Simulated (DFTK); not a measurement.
SiTe under changes of volume

One of the cells (26.748 Å³/atom); the others are scaled copies at fixed shape and fractional positions:

```xyz
2
Lattice="3.7680 0.0000 0.0000 0.0000 3.7680 0.0000 0.0000 0.0000 3.7680" Properties=species:S:1:pos:R:3 pbc="T T T"
Si    0.0000    0.0000    0.0000
Te    1.8840    1.8840    1.8840
```

The cell was built by a generator and needn't be a form met in nature.

- Program: DFTK 0.8.2
- Functional: PBE
- Potentials or basis: dojo.nc.sr.pbe.v0_4_1.standard.upf (PBE)
- Cutoff: 1088 eV
- k mesh: 7 × 7 × 7
- Occupations: fermi-dirac, width 0.05 eV
- Spin: no spin polarisation

| volume (Å³/atom) | energy over the lowest point (meV/atom) | pressure (GPa) |
| --- | --- | --- |
| 25.143 | 0.00 | -5.1 |
| 25.678 | 18.45 | -5.8 |
| 26.213 | 39.29 | -6.5 |
| 26.748 | 62.18 | -7.0 |
| 27.283 | ? | ? |
| 27.818 | 112.86 | -7.9 |
| 28.353 | 140.05 | -8.2 |

**Question.** What does the run at 27.283 Å³/atom give?

**Answer.** Energy over the lowest point 86.80 meV/atom; pressure -7.5 GPa.

Worked out: A Birch-Murnaghan fit of order 3 (a polynomial in V^(-2/3)) to the other rows has no minimum within the range. It gives 86.81 meV/atom at 27.283 Å³/atom, against the run's 86.80, and -dE/dV = -7.6 GPa, against -7.5.

Energies are extrapolated to zero smearing.

Caveats: the minimum lies near or beyond the end of the volumes run.

Run times: 7 timed runs behind this (PBE single point; inputs of 2 atoms) took 21 to 23 s of wall time each (median 21 s), on one thread of AMD EPYC 9R45 (Zen 5). Launch command: `julia --threads=1 run.jl`. The hosts were shared, so the times are rough.
